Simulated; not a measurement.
# Y3Ge2F: from a guess to a relaxed structure, part 2 of 2

The task: take a trial cell of Y3Ge2F to zero force and stress.

DFT PBE, scalar-relativistic, plane waves, PAW. The steps go on from the part before.

## Step 4: Relaxation on the finer mesh

The end of the coarse run is made exact in the group found at a tolerance of 0.06 Å and reduced to its primitive cell.

File input.yaml:

```yaml
crystal:
  lattice:
    - [4.1953916136, 0.0, 0.0]
    - [-2.0976958068, 3.6333157162, 0.0]
    - [0.0, 0.0, 9.0135998386]
  atoms:
    - { symbol: "Y", position: [0.3333333333, 0.6666666667, 0.6521642432] }
    - { symbol: "Y", position: [0.6666666667, 0.3333333333, 0.3478357568] }
    - { symbol: "Y", position: [0.0, 0.0, 0.0] }
    - { symbol: Ge, position: [0.3333333333, 0.6666666667, 0.1889396316] }
    - { symbol: Ge, position: [0.6666666667, 0.3333333333, 0.8110603684] }
    - { symbol: F, position: [0.0, 0.0, 0.5] }
basis:
  ecutwfc: 420
kpoints:
  mp_grid: { grid: [12, 12, 4] }
hamiltonian:
  xc: pbe
scf:
  occupations: { method: gaussian, width: 0.1 }
output:
  forces: true
  stress: true
  eigenvalues: true
relax:
  adjacent_minimum: "off"
  f_tol: 0.01
  max_steps: 80
  cell: { stress_tol: 0.05 }
```

Launch:

```
> dft run input.yaml --threads 1 --pin off --max-ram 2560MiB --backend cpu --events-out ev --progress --plain --runs-dir out
```

Log:

```text
Warning: RAYON_NUM_THREADS=1 ignored (pool sized by the plan → 1); use --threads N
Engine: dft, x86_64-unknown-linux-gnu
Pseudopotentials: kind: paw
Pseudopotential: Y, paw, valence charge 11, recommended cutoff 420 eV (normal), Y.paw
Pseudopotential: Ge, paw, valence charge 14, recommended cutoff 420 eV (normal), Ge.paw
Pseudopotential: F, paw, valence charge 7, recommended cutoff 420 eV (normal), F.paw
Functional definition: PBE
  parameter kappa = 0.804
  parameter beta = 0.06672455060314922
  exchange = pbe_x(kappa = kappa, mu = beta*pi^2/3)
  correlation = pbe_c(beta = beta)
Crystal: 6 atoms, lattice volume = 137.396 Å³
Basis set: ecut = 420 eV, 2665 PW (Γ), exchange–correlation on 60×60×128 points (8 copies of the dense FFT grid, shifted against one another)
Bands: 41, of which v1, the nominal top of the filled ones, is band 34 counted from 1 (33 counted from 0)
Symmetry: 12 space group operations
Space group: P-3m1 (ITA 164), of the structure as read, at distance tolerance 5.2e-5 Å
k-points: 69 of 576
Non-local potential: Y, projectors of the file, l = 0: 3, l = 1: 2, l = 2: 2, l = 3: 1
Non-local potential: Ge, projectors of the file, l = 0: 2, l = 1: 2, l = 2: 3, l = 3: 1
Non-local potential: F, projectors of the file, l = 0: 2, l = 1: 2, l = 2: 1
PAW form: soft (Blöchl's): semilocal exchange-correlation on the pseudo side does not see the compensation charge
PAW one-centre angular grid: Y, 590 points (default); XC on 64 Gauss nodes
PAW one-centre angular grid: Ge, 590 points (default); XC on 64 Gauss nodes
PAW one-centre angular grid: F, 110 points (default); XC on 64 Gauss nodes
Initial density: superposition of atomic densities (neutral atoms: chi_scale 0, normalization atom), corrected by the library's trained network
Initial wavefunctions: pseudopotential atomic-orbital guess
Functional: x = pbe(κ = 0.804, μ = 0.2195149727645171), c = pbe(β = 0.06672455060314922)
SCF iter   1: F=—  HF=-20949.558353 eV  |F-HF|=—  |Δ(HF+E_count)|=         —  Δρ=2.92e-3  dr2=4.43e-2  ethr=1.77e-3  ⟨swp⟩=5.5  Hψ=10689  notcnv=0
preconditioner: auto → Kerker (q_TF=auto, 2.427 Å⁻¹)  [metal: Δε(μ)=0.015 eV  Ē_g=18.220 eV  σ=0.100 eV  W_gap=0.08  n_scr=36 (ndim 8)  ℏωp=24.9 eV  f_vac=0.000  D(μ)=1.17/eV (n_scr^D=2)]
SCF iter   2: F=—  HF=-20949.553881 eV  |F-HF|=—  |Δ(HF+E_count)|=   4.47e-3  Δρ=1.72e-3  dr2=1.49e-2  ethr=6.51e-5  ⟨swp⟩=1.3  Hψ=3429  notcnv=0
SCF iter   3: F=—  HF=-20949.552175 eV  |F-HF|=—  |Δ(HF+E_count)|=   1.71e-3  Δρ=7.23e-4  dr2=6.95e-4  ethr=2.20e-5  ⟨swp⟩=2.0  Hψ=3097  notcnv=0
SCF iter   4: F=—  HF=-20949.551976 eV  |F-HF|=—  |Δ(HF+E_count)|=   1.99e-4  Δρ=2.63e-4  dr2=1.36e-4  ethr=1.02e-6  ⟨swp⟩=2.0  Hψ=4818  notcnv=0
SCF iter   5: F=—  HF=-20949.551967 eV  |F-HF|=—  |Δ(HF+E_count)|=   9.45e-6  Δρ=8.02e-5  dr2=1.80e-5  ethr=2.01e-7  ⟨swp⟩=2.0  Hψ=3305  notcnv=0
SCF iter   6: F=—  HF=-20949.551976 eV  |F-HF|=—  |Δ(HF+E_count)|=   9.35e-6  Δρ=5.69e-5  dr2=3.02e-6  ethr=2.64e-8  ⟨swp⟩=2.9  Hψ=4958  notcnv=0
SCF iter   7: F=—  HF=-20949.551975 eV  |F-HF|=—  |Δ(HF+E_count)|=   6.89e-7  Δρ=1.86e-5  dr2=6.52e-7  ethr=4.44e-9  ⟨swp⟩=2.0  Hψ=4679  notcnv=0
SCF iter   8: F=-20949.551975 eV  HF=-20949.551975 eV  |F-HF|=4.45e-8  |Δ(HF+E_count)|=   9.17e-8  Δρ=4.71e-6  dr2=8.47e-8  ethr=1.47e-10  ⟨swp⟩=7.3  Hψ=11606  notcnv=0
SCF 1 converged in 8 iterations: F = -20949.551975 eV  dr2 = 8.47e-8
relax step   1: F+E_penalty+E_count = -20949.55197529 eV  Δ(F+E_penalty+E_count) = +0.000e0 eV  max|allowed force component| = 2.875e-2 eV/Å  Δτ_max = 0.0000 Å  P = -0.174 GPa  Ω = 137.396 Å³  (8 SCF iters, dr2 threshold 1.00e-7 eV, accepted)
Crystal: 6 atoms, lattice volume = 136.447 Å³
Basis set: ecut = 420 eV, 2629 PW (Γ), exchange–correlation on 60×60×128 points (8 copies of the dense FFT grid, shifted against one another)
Initial density: handed on by an earlier stage of this run
Initial wavefunctions: those handed on with the density
iter 1 solved again at ethr=2.17e-5 eV; its pass at ethr=3.10e-3 eV (dr2=1.48e-2 eV) is discarded
SCF iter   1: F=—  HF=-20949.553366 eV  |F-HF|=—  |Δ(HF+E_count)|=         —  Δρ=1.79e-3  dr2=1.53e-2  ethr=2.17e-5  ⟨swp⟩=3.0  Hψ=13366  notcnv=0
preconditioner: auto → Kerker (q_TF=auto, 2.429 Å⁻¹)  [metal: Δε(μ)=0.065 eV  Ē_g=18.217 eV  σ=0.100 eV  W_gap=0.34  n_scr=36 (ndim 8)  ℏωp=25.0 eV  f_vac=0.000  D(μ)=1.21/eV (n_scr^D=2)]
SCF iter   2: F=—  HF=-20949.551806 eV  |F-HF|=—  |Δ(HF+E_count)|=   1.56e-3  Δρ=9.57e-4  dr2=4.44e-3  ethr=2.17e-5  ⟨swp⟩=2.0  Hψ=3071  notcnv=0
SCF iter   3: F=—  HF=-20949.551326 eV  |F-HF|=—  |Δ(HF+E_count)|=   4.80e-4  Δρ=5.36e-4  dr2=7.56e-4  ethr=6.53e-6  ⟨swp⟩=2.0  Hψ=4682  notcnv=0
SCF iter   4: F=—  HF=-20949.551199 eV  |F-HF|=—  |Δ(HF+E_count)|=   1.27e-4  Δρ=1.16e-4  dr2=2.67e-5  ethr=1.11e-6  ⟨swp⟩=2.0  Hψ=3447  notcnv=0
SCF iter   5: F=—  HF=-20949.551199 eV  |F-HF|=—  |Δ(HF+E_count)|=   4.31e-7  Δρ=2.55e-5  dr2=1.71e-6  ethr=3.93e-8  ⟨swp⟩=2.0  Hψ=3586  notcnv=0
SCF iter   6: F=-20949.551199 eV  HF=-20949.551199 eV  |F-HF|=7.07e-8  |Δ(HF+E_count)|=   2.14e-8  Δρ=7.15e-6  dr2=1.16e-7  ethr=2.33e-10  ⟨swp⟩=4.2  Hψ=12069  notcnv=0
SCF 2 converged in 6 iterations: F = -20949.551199 eV  dr2 = 1.16e-7
relax step   2: F+E_penalty+E_count = -20949.55119897 eV  Δ(F+E_penalty+E_count) = +7.763e-4 eV  max|allowed force component| = 6.246e-2 eV/Å  Δτ_max = 0.0172 Å  P = +0.165 GPa  Ω = 136.447 Å³  energy of the carried Pulay correction = +5.853e-4 eV  (6 SCF iters, dr2 threshold 1.59e-7 eV, rejected (line search))
Crystal: 6 atoms, lattice volume = 136.999 Å³
Basis set: ecut = 420 eV, 2641 PW (Γ), exchange–correlation on 60×60×128 points (8 copies of the dense FFT grid, shifted against one another)
iter 1 solved again at ethr=2.32e-5 eV; its pass at ethr=3.10e-3 eV (dr2=1.58e-2 eV) is discarded
SCF iter   1: F=—  HF=-20949.554668 eV  |F-HF|=—  |Δ(HF+E_count)|=         —  Δρ=1.42e-3  dr2=1.60e-2  ethr=2.32e-5  ⟨swp⟩=1.0  Hψ=11037  notcnv=0
preconditioner: auto → Kerker (q_TF=auto, 2.428 Å⁻¹)  [metal: Δε(μ)=0.076 eV  Ē_g=18.248 eV  σ=0.100 eV  W_gap=0.39  n_scr=36 (ndim 8)  ℏωp=25.0 eV  f_vac=0.000  D(μ)=1.14/eV (n_scr^D=2)]
SCF iter   2: F=—  HF=-20949.553395 eV  |F-HF|=—  |Δ(HF+E_count)|=   1.27e-3  Δρ=7.94e-4  dr2=5.79e-3  ethr=2.32e-5  ⟨swp⟩=1.0  Hψ=2829  notcnv=0
SCF iter   3: F=—  HF=-20949.552863 eV  |F-HF|=—  |Δ(HF+E_count)|=   5.32e-4  Δρ=5.76e-4  dr2=3.85e-4  ethr=8.52e-6  ⟨swp⟩=2.0  Hψ=3088  notcnv=0
SCF iter   4: F=—  HF=-20949.552782 eV  |F-HF|=—  |Δ(HF+E_count)|=   8.07e-5  Δρ=1.07e-4  dr2=3.19e-5  ethr=5.66e-7  ⟨swp⟩=2.2  Hψ=4670  notcnv=0
SCF iter   5: F=—  HF=-20949.552790 eV  |F-HF|=—  |Δ(HF+E_count)|=   7.62e-6  Δρ=3.95e-5  dr2=4.29e-6  ethr=4.69e-8  ⟨swp⟩=2.0  Hψ=3584  notcnv=0
SCF iter   6: F=—  HF=-20949.552790 eV  |F-HF|=—  |Δ(HF+E_count)|=   3.59e-7  Δρ=1.72e-5  dr2=5.46e-7  ethr=6.31e-9  ⟨swp⟩=2.0  Hψ=4965  notcnv=0
SCF iter   7: F=—  HF=-20949.552789 eV  |F-HF|=—  |Δ(HF+E_count)|=   1.65e-7  Δρ=6.82e-6  dr2=9.92e-8  ethr=8.03e-10  ⟨swp⟩=2.0  Hψ=4883  notcnv=0
SCF iter   8: F=—  HF=-20949.552789 eV  |F-HF|=—  |Δ(HF+E_count)|=   2.63e-8  Δρ=2.65e-6  dr2=1.33e-8  ethr=1.46e-10  ⟨swp⟩=2.0  Hψ=4899  notcnv=0
SCF iter   9: F=—  HF=-20949.552789 eV  |F-HF|=—  |Δ(HF+E_count)|=  1.16e-10  Δρ=5.12e-7  dr2=6.47e-10  ethr=1.95e-11  ⟨swp⟩=2.0  Hψ=4966  notcnv=0
SCF iter  10: F=-20949.552789 eV  HF=-20949.552789 eV  |F-HF|=7.28e-12  |Δ(HF+E_count)|=  8.00e-11  Δρ=1.44e-7  dr2=3.33e-11  ethr=1.00e-12  ⟨swp⟩=3.3  Hψ=9872  notcnv=0
SCF 3 converged in 10 iterations: F = -20949.552789 eV  dr2 = 3.33e-11
relax step   3: F+E_penalty+E_count = -20949.55278934 eV  Δ(F+E_penalty+E_count) = -8.141e-4 eV  max|allowed force component| = 6.006e-3 eV/Å  Δτ_max = 0.0036 Å  P = +0.019 GPa  Ω = 136.999 Å³  energy of the carried Pulay correction = +2.444e-4 eV  (10 SCF iters, accepted)
Crystal: 6 atoms, lattice volume = 137.035 Å³
iter 1 solved again at ethr=2.06e-8 eV; its pass at ethr=3.10e-3 eV (dr2=1.40e-5 eV) is discarded
SCF iter   1: F=—  HF=-20949.552784 eV  |F-HF|=—  |Δ(HF+E_count)|=         —  Δρ=7.95e-5  dr2=9.27e-6  ethr=2.06e-8  ⟨swp⟩=2.3  Hψ=13522  notcnv=0
preconditioner: auto → Kerker (q_TF=auto, 2.428 Å⁻¹)  [metal: Δε(μ)=0.071 eV  Ē_g=18.228 eV  σ=0.100 eV  W_gap=0.37  n_scr=36 (ndim 8)  ℏωp=25.0 eV  f_vac=0.000  D(μ)=1.17/eV (n_scr^D=2)]
SCF iter   2: F=—  HF=-20949.552796 eV  |F-HF|=—  |Δ(HF+E_count)|=   1.26e-5  Δρ=4.52e-5  dr2=2.71e-6  ethr=1.36e-8  ⟨swp⟩=2.0  Hψ=3186  notcnv=0
SCF iter   3: F=—  HF=-20949.552797 eV  |F-HF|=—  |Δ(HF+E_count)|=   1.24e-7  Δρ=2.62e-5  dr2=8.72e-7  ethr=3.98e-9  ⟨swp⟩=2.0  Hψ=4943  notcnv=0
SCF iter   4: F=—  HF=-20949.552796 eV  |F-HF|=—  |Δ(HF+E_count)|=   1.71e-7  Δρ=4.98e-6  dr2=4.77e-8  ethr=1.28e-9  ⟨swp⟩=2.0  Hψ=4897  notcnv=0
SCF iter   5: F=-20949.552796 eV  HF=-20949.552796 eV  |F-HF|=7.93e-10  |Δ(HF+E_count)|=  2.11e-10  Δρ=1.45e-6  dr2=4.42e-9  ethr=1.05e-11  ⟨swp⟩=3.0  Hψ=9318  notcnv=0
SCF 4 converged in 5 iterations: F = -20949.552796 eV  dr2 = 4.42e-9
relax step   4: F+E_penalty+E_count = -20949.55279641 eV  Δ(F+E_penalty+E_count) = -7.065e-6 eV  max|allowed force component| = 2.811e-3 eV/Å  Δτ_max = 0.0007 Å  P = -0.005 GPa  Ω = 137.035 Å³  energy of the carried Pulay correction = +2.219e-4 eV  (5 SCF iters, dr2 threshold 7.12e-9 eV, accepted)
Initial wavefunctions: pseudopotential atomic-orbital guess (no wavefunctions were taken with the density)
iter 1 solved again at ethr=6.60e-8 eV; its pass at ethr=3.10e-3 eV (dr2=4.48e-5 eV) is discarded
SCF iter   1: F=—  HF=-20949.552563 eV  |F-HF|=—  |Δ(HF+E_count)|=         —  Δρ=1.57e-5  dr2=5.03e-8  ethr=6.60e-8  ⟨swp⟩=3.1  Hψ=17445  notcnv=0
SCF iter   2: F=—  HF=-20949.552577 eV  |F-HF|=—  |Δ(HF+E_count)|=   1.43e-5  Δρ=7.61e-6  dr2=1.52e-8  ethr=7.40e-11  ⟨swp⟩=2.2  Hψ=5153  notcnv=0
SCF iter   3: F=—  HF=-20949.552577 eV  |F-HF|=—  |Δ(HF+E_count)|=   2.64e-8  Δρ=2.60e-6  dr2=2.11e-9  ethr=2.24e-11  ⟨swp⟩=2.0  Hψ=4609  notcnv=0
SCF iter   4: F=—  HF=-20949.552577 eV  |F-HF|=—  |Δ(HF+E_count)|=   2.95e-9  Δρ=3.50e-7  dr2=3.11e-10  ethr=3.11e-12  ⟨swp⟩=2.0  Hψ=4757  notcnv=0
SCF iter   5: F=-20949.552577 eV  HF=-20949.552577 eV  |F-HF|=1.46e-11  |Δ(HF+E_count)|=  3.64e-12  Δρ=1.69e-7  dr2=3.18e-11  ethr=1.00e-12  ⟨swp⟩=4.7  Hψ=9193  notcnv=0
SCF 5 converged in 5 iterations: F = -20949.552577 eV  dr2 = 3.18e-11
relax step   5: F+E_penalty+E_count = -20949.55257685 eV  Δ(F+E_penalty+E_count) = +2.196e-4 eV  max|allowed force component| = 2.811e-3 eV/Å  Δτ_max = 0.0000 Å  P = -0.008 GPa  Ω = 137.035 Å³  stress off target by 1.39e-2 GPa  SCF on the basis re-selected at this cell (its energy is not comparable with the rows above)  (5 SCF iters)
basis re-selected at this cell: Δ(F+E_penalty+E_count) = +2.196e-4 eV, ΔP = -0.003 GPa vs the last step (what re-selecting the basis moved, of the pressure what is left beyond the Pulay correction that the steps carried, after the strain that the cell walked since its last selection, with what the two solves' SCF thresholds leave and, on support functions, any second-order correction that the steps lacked; it is no measure of the basis error at this ecutwfc). This SCF's stress stands 1.39e-2 GPa from its target on what of the cell is left free (relax.cell.stress_tol is 5.00e-2 GPa) and its largest allowed force component is 2.81e-3 eV/Å (relax.f_tol is 1.00e-2 eV/Å): within both
SCF converged after 5 iterations
Free energy (F): -20949.552577 eV
Harris-Foulkes:  -20949.552577 eV  (|F-HF|=1.46e-11)
Internal energy: -20949.546713 eV  (E = F + TS)
E sigma→0 (E₀):  -20949.549645 eV
Entropy (-TS):   -0.005864 eV (-0.977 meV/atom)
Fermi energy:    9.897627 eV
--- Per-component energies (eV) ---
  E_band       = -587.544404
  E_kinetic    = 1345.696644
  E_local      = -7099.734147  (includes V_loc(G=0)·N_el)
  E_nonlocal   = 1058.155038
  E_hartree    = 2894.711901
  E_xc         = -753.723012
  E_vxc        = -832.353621  (∫ρ·V_xc dr)
  E_paw        = -12714.271112  (= ΣΔE_a)
  E_vpaw       = -848.735094  (= ΣTr[D̂ρ^β])
  E_aug_tail   = 0.002808  (compensation charges beyond the density's cutoff)
  E_ewald      = -5680.384834
  E_smearing   = -0.005864  (= −TS)
  E_closure    = -0.000000  (closes the sum)
  Σ components = -20949.552577   (vs F -20949.552577, Δ=0.00e0)
--- Forces (eV/Å), atoms counted from 1 ---
  atom   1  Y      0.00000000    -0.00000000     0.00187689
  atom   2  Y     -0.00000000     0.00000000    -0.00187689
  atom   3  Y      0.00000000    -0.00000000     0.00000000
  atom   4  Ge     0.00000000    -0.00000000    -0.00281086
  atom   5  Ge     0.00000000     0.00000000     0.00281086
  atom   6  F      0.00000000    -0.00000000     0.00000000
  max |Σ_I F_I| component: 5.78e-18 eV/Å
--- Stress (GPa, compression-positive) ---
       -0.013872       0.000000       0.000000
        0.000000      -0.013872      -0.000000
        0.000000      -0.000000       0.004374
  P = ⅓ Tr σ = -0.0078 GPa (-0.078 kbar)
--- Band table (eV; the first three rows and the last of 69) ---
  k-point 0: bands = ["-33.0485", "-33.0214", "-32.2401", "-14.8467", "-13.3260", "-13.3260", "-13.3195", "-13.3195", "-13.2386", "-13.2318", "-13.1808", "-13.1808", "-13.1790", "-13.1790", "-13.0364", "-12.9809", "-12.8853", "-12.8853", "-12.8552", "-12.8552", "-12.2216", "-12.1975", "-12.1975", "1.3834", "2.0848", "3.3701", "3.3701", "3.8529", "6.7031", "9.0327", "9.1028", "9.1028", "10.0694", "10.0694", "10.5916", "10.8380", "10.8380", "12.0575", "12.4930", "12.4930", "12.8362"]
  k-point 1: bands = ["-33.0485", "-33.0214", "-32.2401", "-14.8467", "-13.3330", "-13.3330", "-13.3119", "-13.3119", "-13.2435", "-13.2274", "-13.1808", "-13.1808", "-13.1791", "-13.1791", "-13.0367", "-12.9795", "-12.8894", "-12.8894", "-12.8516", "-12.8516", "-12.2222", "-12.1975", "-12.1975", "1.3786", "2.1305", "3.3698", "3.3698", "3.7362", "6.9423", "8.7616", "9.1371", "9.1371", "9.9997", "9.9997", "10.7885", "10.9740", "10.9740", "11.7547", "12.0921", "12.0921", "12.5874"]
  k-point 2: bands = ["-33.0485", "-33.0215", "-32.2401", "-14.8467", "-13.3368", "-13.3368", "-13.3077", "-13.3077", "-13.2465", "-13.2249", "-13.1808", "-13.1808", "-13.1791", "-13.1791", "-13.0371", "-12.9781", "-12.8928", "-12.8928", "-12.8486", "-12.8486", "-12.2228", "-12.1976", "-12.1976", "1.3741", "2.1803", "3.3696", "3.3696", "3.6221", "7.2415", "8.4417", "9.1759", "9.1759", "9.9306", "9.9306", "11.1936", "11.1936", "11.2333", "11.2360", "11.6849", "11.6849", "12.5728"]
  k-point 68: bands = ["-33.0279", "-33.0279", "-32.2334", "-14.8814", "-13.3171", "-13.3136", "-13.3136", "-13.3041", "-13.1956", "-13.1956", "-13.1871", "-13.1871", "-13.1756", "-13.1723", "-13.0965", "-13.0965", "-12.9483", "-12.9483", "-12.8941", "-12.8552", "-12.2855", "-12.2855", "-12.1709", "2.6763", "2.6763", "3.2555", "3.2555", "3.6936", "7.6035", "7.9446", "7.9446", "8.3967", "8.9568", "8.9568", "11.1218", "11.1218", "11.6471", "12.4336", "12.5478", "12.5478", "12.8137"]
--- Relaxed structure (4 steps of the walk, 3 accepted, 1 SCFs on fresh bases) ---
  F+E_penalty+E_count = -20949.55257685 eV   max|allowed force component| = 2.811e-3 eV/Å   (the final SCF, on the basis selected at the relaxed cell)
  cell:  # Å, volume = 137.0352 Å³
    - [4.185102750276631, -4.1756467515648744e-34, -4.1756467515648744e-34]
    - [-2.0925513751383154, 3.624405299187684, 9.77228272446338e-34]
    - [-8.971178939281137e-34, 1.9063755245972415e-33, 9.034192789877936]
  atoms:
    - { symbol: Y, position: [0.3333333333333333, 0.6666666666666666, 0.651922837145274] }
    - { symbol: Y, position: [0.6666666666666667, 0.3333333333333333, 0.348077162854726] }
    - { symbol: Y, position: [-1.1411748317117496e-35, -7.362153221671548e-36, -1.0023762165870897e-20] }
    - { symbol: Ge, position: [0.3333333333333333, 0.6666666666666666, 0.18926019519167242] }
    - { symbol: Ge, position: [0.6666666666666667, 0.3333333333333333, 0.8107398048083275] }
    - { symbol: F, position: [-2.463545426760384e-36, 1.9141598376346055e-35, 0.5] }
```

It took 94 s on 1 thread of Intel Xeon at 2.60GHz (Ice Lake), shared host; peak memory 0.63 GiB.

The steps of the relaxation:

```csv
step,E - E(step 1) (eV/cell),largest force component (eV/Å),pressure (GPa),volume (Å³)
1,0.0000,0.0287,-0.17,137.40
2,0.0008,0.0625,0.16,136.45
3,-0.0008,0.0060,0.02,137.00
4,-0.0008,0.0028,0.00,137.04
5,-0.0006,0.0028,-0.01,137.04
```

Step 1 is the start. Step 5 repeats the geometry before it on a plane-wave basis chosen anew for that cell, so its energy need not be comparable with the rows above. Step 2 was tried and not accepted.

|  | before | after | change |
| --- | --- | --- | --- |
| a (Å) | 4.195 | 4.185 | -0.2 % |
| b (Å) | 4.195 | 4.185 | -0.2 % |
| c (Å) | 9.014 | 9.034 | +0.2 % |
| volume (Å³/atom) | 22.90 | 22.84 | -0.3 % |
| shortest distance (Å) | 2.784 | 2.779 | -0.2 % |
| space group (0.01 Å) | P-3m1 | P-3m1 | same |

The run keeps the 12 symmetry operations of the start, so it could not have lowered the symmetry.

## Step 5: Variant: mp_grid.grid [18, 18, 6]

File input.yaml:

```yaml
crystal:
  lattice:
    - [4.1851027503, 0.0, 0.0]
    - [-2.0925513751, 3.6244052992, 0.0]
    - [0.0, 0.0, 9.0341927899]
  atoms:
    - { symbol: "Y", position: [0.3333333333, 0.6666666667, 0.6519228371] }
    - { symbol: "Y", position: [0.6666666667, 0.3333333333, 0.3480771629] }
    - { symbol: "Y", position: [0.0, 0.0, 0.0] }
    - { symbol: Ge, position: [0.3333333333, 0.6666666667, 0.1892601952] }
    - { symbol: Ge, position: [0.6666666667, 0.3333333333, 0.8107398048] }
    - { symbol: F, position: [0.0, 0.0, 0.5] }
basis:
  ecutwfc: 420
kpoints:
  mp_grid: { grid: [18, 18, 6] }
hamiltonian:
  xc: pbe
scf:
  occupations: { method: gaussian, width: 0.1 }
output:
  forces: true
  eigenvalues: true
  stress: true
```

Launch:

```
> dft run input.yaml --threads 1 --pin off --max-ram 2560MiB --backend cpu --events-out ev --progress --plain --runs-dir out
```

Log, cut to the lines that bear on the results:

```text
Warning: RAYON_NUM_THREADS=1 ignored (pool sized by the plan → 1); use --threads N
[...]
[... 5 set-up lines as earlier in the session ...]
[...]
Crystal: 6 atoms, lattice volume = 137.035 Å³
Basis set: ecut = 420 eV, 2641 PW (Γ), exchange–correlation on 60×60×128 points (8 copies of the dense FFT grid, shifted against one another)
Bands: 41, of which v1, the nominal top of the filled ones, is band 34 counted from 1 (33 counted from 0)
[... 2 set-up lines as earlier in the session ...]
k-points: 202 of 1944
[...]
SCF iter   8: F=-20949.550933 eV  HF=-20949.550933 eV  |F-HF|=3.92e-8  |Δ(HF+E_count)|=   8.75e-8  Δρ=4.53e-6  dr2=7.60e-8  ethr=1.47e-10  ⟨swp⟩=7.3  Hψ=33610  notcnv=0
[...]
SCF converged after 8 iterations
Free energy (F): -20949.550933 eV
[...]
E sigma→0 (E₀):  -20949.546961 eV
Entropy (-TS):   -0.007943 eV (-1.324 meV/atom)
Fermi energy:    9.909629 eV
[...]
--- Forces (eV/Å), atoms counted from 1 ---
  atom   1  Y      0.00000000     0.00000000     0.00556545
  atom   2  Y     -0.00000000     0.00000000    -0.00556545
  atom   3  Y     -0.00000000     0.00000000     0.00000000
  atom   4  Ge     0.00000000    -0.00000000     0.00232356
  atom   5  Ge    -0.00000000     0.00000000    -0.00232356
  atom   6  F      0.00000000     0.00000000     0.00000000
[...]
--- Stress (GPa, compression-positive) ---
       -0.016358       0.000000       0.000000
        0.000000      -0.016358      -0.000000
        0.000000      -0.000000       0.009972
  P = ⅓ Tr σ = -0.0076 GPa (-0.076 kbar)
--- Band table (eV; the first three rows and the last of 202) ---
[...]
```

Wall time 46 s (1 thread of Intel Xeon at 2.60GHz (Ice Lake), shared host); peak memory 1 GiB.

```csv
run,ending,energy change,pressure (GPa),gap (eV),force (eV/Å),cycles,time
step 4,converged,0,0.0,0.00,0.00,-,94 s
variant,converged,+0.3 meV/atom,0.0,0.00,0.01,8,46 s
```

Changing the k-point mesh leaves the energy as it was (+0.3 meV/atom).

## Step 6: What came out

This closing draws on all 2 parts. Changes of volume or cell count from the first structure of part 1.

| quantity | value |
| --- | --- |
| symmetry at the end (tolerance 0.05 Å) | space group P-3m1 (No. 164) |
| conventional cell | a = 4.185 Å, b = 4.185 Å, c = 9.034 Å, α = 90.00°, β = 90.00°, γ = 120.00° |
| volume | 22.84 Å³/atom |
| energy over the elements (uncorrected; H, N, O, F and Cl as molecules) | -1.33 eV/atom |
| gap on the mesh | none (metal) |

**Reading.** The space group P-3m1 (No. 164) is kept, and the volume per atom grows by 26.9 % from the first guess. A negative formation energy is needed for stability but isn't enough; other structures and compounds were not set against it here. No finished test with a distortion of lower symmetry is shown, so the end may be a saddle point.
